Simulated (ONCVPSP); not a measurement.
# Ti: generating and testing an ONCV potential

Task: generate the file, and judge it by its errors in other configurations, its logarithmic derivatives, its ghosts and its cutoff.

Program: ONCVPSP 4.0.1.1 (patched build). Reference atom: PBE, scalar-relativistic, spherical and spin-unpolarised. All values are calculated.

## 1. Settings

The settings as typed:

```
element                 : titanium (Ti, Z = 22)
type                    : optimised norm-conserving Vanderbilt (ONCV)
frozen core             : [Ne]
valence charge          : 12
reference configuration : 3s2 3p6 3d2 4s2
partial waves           : 3s+4s: rc 1.90 bohr, ncon 3, nbas 8, qcut 7.6 1/bohr, 2 projectors; 3p: rc 1.10 bohr, ncon 4, nbas 8, qcut 7.6 1/bohr, 2 projectors, debl 2.8 Ha; 3d: rc 1.60 bohr, ncon 4, nbas 9, qcut 10.7 1/bohr, 2 projectors, debl 1.7 Ha
local potential         : polynomial inside 0.90 bohr (lpopt 5, dvloc0 4 Ha)
core correction         : not asked for
```

## 2. The generation run

Contents of Ti.dat:

```
# ATOM AND REFERENCE CONFIGURATION
# atsym  z   nc   nv     iexc    psfile
  Ti 22.00    3    4        4      upf
#
#   n    l    f
    1    0    2.00
    2    0    2.00
    2    1    6.00
    3    0    2.00
    3    1    6.00
    3    2    2.00
    4    0    2.00
#
# PSEUDOPOTENTIAL AND OPTIMIZATION
# lmax
    2
#
#   l,   rc,      ep,       ncon, nbas, qcut
    0    1.90    0.00    3    8    7.60
    1    1.10    0.00    4    8    7.60
    2    1.60    0.00    4    9   10.70
#
# LOCAL POTENTIAL
# lloc, lpopt,  rc(5),   dvloc0
    4    5    0.90    4.00
#
# VANDERBILT-KLEINMAN-BYLANDER PROJECTORs
# l, nproj, debl
    0    2    1.30
    1    2    2.80
    2    2    1.70
#
# MODEL CORE CHARGE
# icmod, fcfact, rcfact
    0    0.00    0.00
#
# LOG DERIVATIVE ANALYSIS
# epsh1, epsh2, depsh
   -4.00    5.00    0.02
#
# OUTPUT GRID
# rlmax, drl
    6.00    0.01
#
# TEST CONFIGURATIONS
# ncnf
    4
# nvcnf
#   n    l    f
    4
    3    0    2.00
    3    1    6.00
    3    2    2.00
    4    0    1.00
#
    4
    3    0    2.00
    3    1    6.00
    3    2    2.00
    4    0    0.00
#
    4
    3    0    2.00
    3    1    6.00
    3    2    1.00
    4    0    0.00
#
    5
    3    0    2.00
    3    1    6.00
    3    2    2.00
    4    0    0.00
    4    1    1.00
#
```

Started as:

```bash
$ oncvpsp.x < Ti.dat > Ti.out
```

What the program wrote to Ti.out (without the consistency checks and plot data):

```text
ONCVPSP  (Optimized Norm-Conservinng Vanderbilt PSeudopotential)
scalar-relativistic version 4.0.1.1, modified

#   n    l    f        energy (Ha)
    1    0    2.00    -1.7892815E+02
    2    0    2.00    -1.9732061E+01
    2    1    6.00    -1.6326222E+01
    3    0    2.00    -2.3017400E+00
    3    1    6.00    -1.4281096E+00
    3    2    2.00    -1.5651097E-01
    4    0    2.00    -1.6415853E-01

Reference configufation results
  iterations    22
  all-electron total energy (Ha)   -8.53564434D+02

Begin loop to  construct optimized pseudo wave functions
and semi-local pseudopoentials for all angular momenta

Calculating optimized projector #   1

 for l=   0

    Fraction of norm inside rc  0.975874
    Optimizing pswf for qcut=   7.59 a_B^-1,  ecut=  28.80 Ha
    Residual kinetic energy error=  1.94D-08 Ha

    Energy error per electron        Cutoff
         Ha          eV             Ha
         0.01000     0.27211        5.56
         0.00100     0.02721       13.22
         0.00010     0.00272       18.22
         0.00001     0.00027       21.81

Calculating optimized projector #   2

 for l=   0

    Fraction of norm inside rc  0.073976
    Optimizing pswf for qcut=   7.59 a_B^-1,  ecut=  28.80 Ha
    Residual kinetic energy error=  1.71D-08 Ha

    Energy error per electron        Cutoff
         Ha          eV             Ha
         0.01000     0.27211        4.19
         0.00100     0.02721        8.30
         0.00010     0.00272       16.83
         0.00001     0.00027       21.15

   Wellstate for l =  1  n =  5
     eigenvalue =   1.3719
     asymptotic potential =   1.8719
     half-point radius =  3.8067

Calculating optimized projector #   1

 for l=   1

    Fraction of norm inside rc  0.573294
    Optimizing pswf for qcut=   7.58 a_B^-1,  ecut=  28.75 Ha
    Residual kinetic energy error=  4.07D-04 Ha

    Energy error per electron        Cutoff
         Ha          eV             Ha
         0.01000     0.27211       14.43
         0.00100     0.02721       19.12
         0.00010     0.00272       98.95
         0.00001     0.00027      167.33

Calculating optimized projector #   2

 for l=   1

    Fraction of norm inside rc  0.052444
    Optimizing pswf for qcut=   7.58 a_B^-1,  ecut=  28.75 Ha
    Residual kinetic energy error=  1.09D-04 Ha

    Energy error per electron        Cutoff
         Ha          eV             Ha
         0.01000     0.27211       12.85
         0.00100     0.02721       17.39
         0.00010     0.00272       29.41
         0.00001     0.00027       85.83

   Wellstate for l =  2  n =  5
     eigenvalue =   1.5435
     asymptotic potential =   2.0435
     half-point radius =  4.2352

Calculating optimized projector #   1

 for l=   2

    Fraction of norm inside rc  0.601859
    Optimizing pswf for qcut=  10.70 a_B^-1,  ecut=  57.26 Ha
    Residual kinetic energy error=  1.43D-07 Ha

    Energy error per electron        Cutoff
         Ha          eV             Ha
         0.01000     0.27211       30.64
         0.00100     0.02721       38.25
         0.00010     0.00272       44.46
         0.00001     0.00027       49.31

Calculating optimized projector #   2

 for l=   2

    Fraction of norm inside rc  0.093820
    Optimizing pswf for qcut=  10.70 a_B^-1,  ecut=  57.26 Ha
    Residual kinetic energy error=  4.40D-07 Ha

    Energy error per electron        Cutoff
         Ha          eV             Ha
         0.01000     0.27211       30.78
         0.00100     0.02721       39.39
         0.00010     0.00272       46.09
         0.00001     0.00027       51.26

Construct Vanderbilt / Kleinmman-Bylander projectors

B matrix Hermiticity error, ll=   0
   1   2    1.3254E-04

  Orthonormal projector coefficients  7.4723E+00  1.2214E+00

B matrix Hermiticity error, ll=   1
   1   2   -2.4481E-04

  Orthonormal projector coefficients  4.5779E+00  1.1461E+00

B matrix Hermiticity error, ll=   2
   1   2   -9.8602E-05

  Orthonormal projector coefficients -4.9857E+00 -1.1621E+00

Pseudoatom total energy  -58.262015

Diagnostic tests using Vanderbilt-Kleinman-Bylander pseudopotentials
  1 or more projectors used as specified by nproj input data

   l    rcore       rmatch      e in        delta e   norm test  slope test

   0   1.9042361   1.9620528  -2.3017400   0.0000017   1.0001204   1.0001060
   0   1.9042361   1.9620528  -0.1641585   0.0000020   1.0000221   1.0000096

   1   1.1048531   1.1383988  -1.4281096  -0.0000207   1.0001066   1.0001475
   1   1.1048531   1.1383988   1.3718904   0.0000072   1.0003276   1.0003276

   2   1.6009558   1.6495643  -0.1565110  -0.0000001   1.0000486   1.0000501
   2   1.6009558   1.6495643   1.5434890   0.0000137   1.0001706   1.0001706

 Testing for bound ghosts
   n   l    E NL Schr. Eq   E Basis Diag.   E Cutoff

   1   0       -2.301738       -2.301715     73.03
   2   0       -0.164157       -0.125755     73.03

   2   1       -1.428130       -1.424684    247.31

   3   2       -0.156511       -0.148108    172.77

 Testing for highly-localized positive-energy ghosts
       l    <radius>/rc     E Basis Diag.   E Cutoff

Test configuration 0

   n   l     f        eae           eps        diff
   1   0  2.0000 -178.92814636
   2   0  2.0000  -19.73206107
   2   1  6.0000  -16.32622220
   3   0  2.0000   -2.30174004   -2.30173833    1.71D-06
   3   1  6.0000   -1.42810959   -1.42813029   -2.07D-05
   3   2  2.0000   -0.15651097   -0.15651103   -5.46D-08
   4   0  2.0000   -0.16415853   -0.16415657    1.96D-06

    Total energies and differences
      AE_ref= -8.53564434D+02  AE_tst= -8.53564434D+02  dif=  0.00D+00
      PS_ref= -5.82620148D+01  PS_tst= -5.82620148D+01  dif= -9.95D-14
      PSP excitation error=  9.95D-14

Test configuration 1

   n   l     f        eae           eps        diff
   1   0  2.0000 -179.19977875
   2   0  2.0000  -19.99822907
   2   1  6.0000  -16.59286259
   3   0  2.0000   -2.56945398   -2.56968778   -2.34D-04
   3   1  6.0000   -1.69605428   -1.69626996   -2.16D-04
   3   2  2.0000   -0.41776036   -0.41791559   -1.55D-04
   4   0  1.0000   -0.38038938   -0.38037303    1.64D-05

    Total energies and differences
      AE_ref= -8.53564434D+02  AE_tst= -8.53294436D+02  dif=  2.70D-01
      PS_ref= -5.82620148D+01  PS_tst= -5.79920054D+01  dif=  2.70D-01
      PSP excitation error= -1.12D-05

Test configuration 2

   n   l     f        eae           eps        diff
   1   0  2.0000 -179.52514372
   2   0  2.0000  -20.31618171
   2   1  6.0000  -16.91144416
   3   0  2.0000   -2.88664728   -2.88742849   -7.81D-04
   3   1  6.0000   -2.01257144   -2.01316765   -5.96D-04
   3   2  2.0000   -0.72322626   -0.72366091   -4.35D-04

    Total energies and differences
      AE_ref= -8.53564434D+02  AE_tst= -8.52795674D+02  dif=  7.69D-01
      PS_ref= -5.82620148D+01  PS_tst= -5.74932272D+01  dif=  7.69D-01
      PSP excitation error= -2.79D-05

Test configuration 3

   n   l     f        eae           eps        diff
   1   0  2.0000 -180.15988853
   2   0  2.0000  -20.98142276
   2   1  6.0000  -17.57409133
   3   0  2.0000   -3.49278910   -3.49497937   -2.19D-03
   3   1  6.0000   -2.60632768   -2.60533555    9.92D-04
   3   2  1.0000   -1.27486526   -1.27224693    2.62D-03

    Total energies and differences
      AE_ref= -8.53564434D+02  AE_tst= -8.51805360D+02  dif=  1.76D+00
      PS_ref= -5.82620148D+01  PS_tst= -5.65036154D+01  dif=  1.76D+00
      PSP excitation error=  6.75D-04

Test configuration 4

   n   l     f        eae           eps        diff
   1   0  2.0000 -179.24551702
   2   0  2.0000  -20.04242184
   2   1  6.0000  -16.63706235
   3   0  2.0000   -2.61464776   -2.61519674   -5.49D-04
   3   1  6.0000   -1.74091444   -1.74143185   -5.17D-04
   3   2  2.0000   -0.45841929   -0.45871058   -2.91D-04
   4   1  1.0000   -0.26525637   -0.26525728   -9.10D-07

    Total energies and differences
      AE_ref= -8.53564434D+02  AE_tst= -8.53155656D+02  dif=  4.09D-01
      PS_ref= -5.82620148D+01  PS_tst= -5.78532364D+01  dif=  4.09D-01
      PSP excitation error= -7.49D-07
```

Run time: 3.5 s. Hardware: 1 thread of AMD EPYC 9R45, shared host.

All-electron and pseudo partial waves u(r) = r·R(r), from the program's wave files:

```csv
r (bohr),3p AE,3p PS,3d AE,3d PS
0.095,-0.3792,0.0312,0.0278,0.0054
0.190,-0.5211,0.1190,0.1274,0.0404
0.285,-0.3089,0.2513,0.2631,0.1222
0.380,0.0429,0.4129,0.3997,0.2498
0.475,0.3898,0.5840,0.5185,0.4043
0.570,0.6686,0.7425,0.6131,0.5581
0.665,0.8634,0.8725,0.6835,0.6855
0.760,0.9788,0.9667,0.7306,0.7711
0.855,1.0285,1.0194,0.7576,0.8128
0.950,1.0288,1.0265,0.7683,0.8190
1.045,0.9947,0.9946,0.7665,0.8027
1.140,0.9384,0.9383,0.7555,0.7762
1.235,0.8693,0.8692,0.7380,0.7471
1.330,0.7941,0.7940,0.7159,0.7187
1.425,0.7176,0.7175,0.6909,0.6914
1.520,0.6429,0.6428,0.6641,0.6641
1.615,0.5721,0.5720,0.6365,0.6365
1.710,0.5062,0.5061,0.6087,0.6087
1.805,0.4459,0.4458,0.5812,0.5811
1.900,0.3913,0.3912,0.5542,0.5541
1.995,0.3423,0.3423,0.5280,0.5279
2.090,0.2987,0.2987,0.5027,0.5027
2.185,0.2601,0.2600,0.4785,0.4785
2.280,0.2261,0.2260,0.4554,0.4553
2.375,0.1962,0.1962,0.4333,0.4333
2.470,0.1701,0.1700,0.4123,0.4123
```

## 3. The configuration tests of the same run

Excitation and ionisation energies from 3s2 3p6 3d2 4s2, with the error of the potential.

```csv
valence configuration,charge,ΔE all-electron (eV),error AE − PS (meV)
3s2 3p6 3d2 4s1,+1,7.347,-0.3
3s2 3p6 3d2 4s0,+2,20.919,-0.8
3s2 3p6 3d1 4s0,+3,47.867,+18
3s2 3p6 3d2 4s0 4p1,+1,11.123,0.0
```

## 4. Logarithmic derivatives

Taken from the files of the generation run. The phase is arctan(r·R′/R) of the radial function R, unwrapped, with energies in Ha. A pole is an energy at which the radial function vanishes at the test radius. The pseudo phase is shifted by a multiple of π to meet the all-electron one at the reference energy. Levels narrower than the energy grid can be missing from the poles. The last column is the largest difference on the grid between −0.5 and +0.5 Ha.

| channel | radius (bohr) | reference (Ha) | poles AE | poles PS | window around the reference with phases within 0.05 rad (Ha) | largest difference near zero (rad) |
| --- | --- | --- | --- | --- | --- | --- |
| s | 1.93 | -0.16 | -2.14, 3.80 | -2.14, 3.66 | below 4.9 | 0.001 |
| p | 1.12 | -1.43 | 2.13 | 2.13 | the whole range | 0.000 |
| d | 1.62 | -0.16 | 0.69 | 0.69 | the whole range | 0.000 |

Phases (rad) along the scan:

```csv
E (Ha),s AE,s PS,p AE,p PS
-3.98,1.285,1.285,0.579,0.578
-3.50,1.232,1.231,0.315,0.314
-3.02,1.107,1.107,-0.043,-0.043
-2.54,0.028,0.028,-0.434,-0.434
-2.06,-1.631,-1.631,-0.762,-0.762
-1.58,-1.811,-1.811,-0.995,-0.995
-1.10,-1.935,-1.935,-1.155,-1.155
-0.62,-2.102,-2.102,-1.268,-1.268
-0.14,-2.430,-2.430,-1.351,-1.351
0.34,-3.163,-3.163,-1.415,-1.415
0.82,-3.943,-3.944,-1.466,-1.466
1.30,-4.298,-4.300,-1.509,-1.509
1.78,-4.463,-4.466,-1.546,-1.546
2.26,-4.557,-4.561,-1.579,-1.579
2.74,-4.620,-4.625,-1.611,-1.611
3.22,-4.666,-4.674,-1.640,-1.640
3.70,-4.705,-4.716,-1.670,-1.670
4.18,-4.740,-4.759,-1.700,-1.700
4.66,-4.775,-4.809,-1.732,-1.733
```

## 5. Plane-wave cutoff and ghosts

From the same output: the cutoffs (Ha) at which the residual kinetic energy of the hardest occupied pseudo-wave falls to 1 and 0.1 mHa per electron are 38 Ha and 99 Ha.

The program's own ghost test: no bound ghost flagged; no localised positive-energy state flagged.

Cutoff (Ha) at which the first wave of each channel reaches a given error (Ha per electron):

```csv
error,s,p,d
1.0e-02,5.6,14.4,30.6
3.2e-03,7.3,16.6,34.7
1.0e-03,13.2,19.1,38.2
3.2e-04,16.1,32.9,41.5
1.0e-04,18.2,99.0,44.5
3.2e-05,20.1,153.3,46.9
1.0e-05,21.8,167.3,49.3
```

## 6. Results

| quantity | value |
| --- | --- |
| cutoffs for 1 and 0.1 mHa per electron, occupied waves | 38 Ha and 99 Ha |
| bound ghosts | none found |
| GHOST(+) flags | none at low energy |
| largest test error (AE − PS) | +18 meV, for 3s2 3p6 3d1 4s0 |
| largest phase difference near zero energy, channels read | 0.001 rad |

In words: By total energies transferability is good: the largest error is 18 meV on 47.9 eV, for 3s2 3p6 3d1 4s0. It counts as hard, with 38 Ha needed at the looser tolerance. The tighter tolerance needs 99 Ha, and converged work needs a cutoff nearer that. At the looser tolerance the 3d wave is the slowest; 3p needs 19 Ha. It is free of bound ghosts as far as tested. Near zero energy the phases of the channels with partial waves agree within 0.001 rad. All of this concerns the isolated atom, not yet a solid.
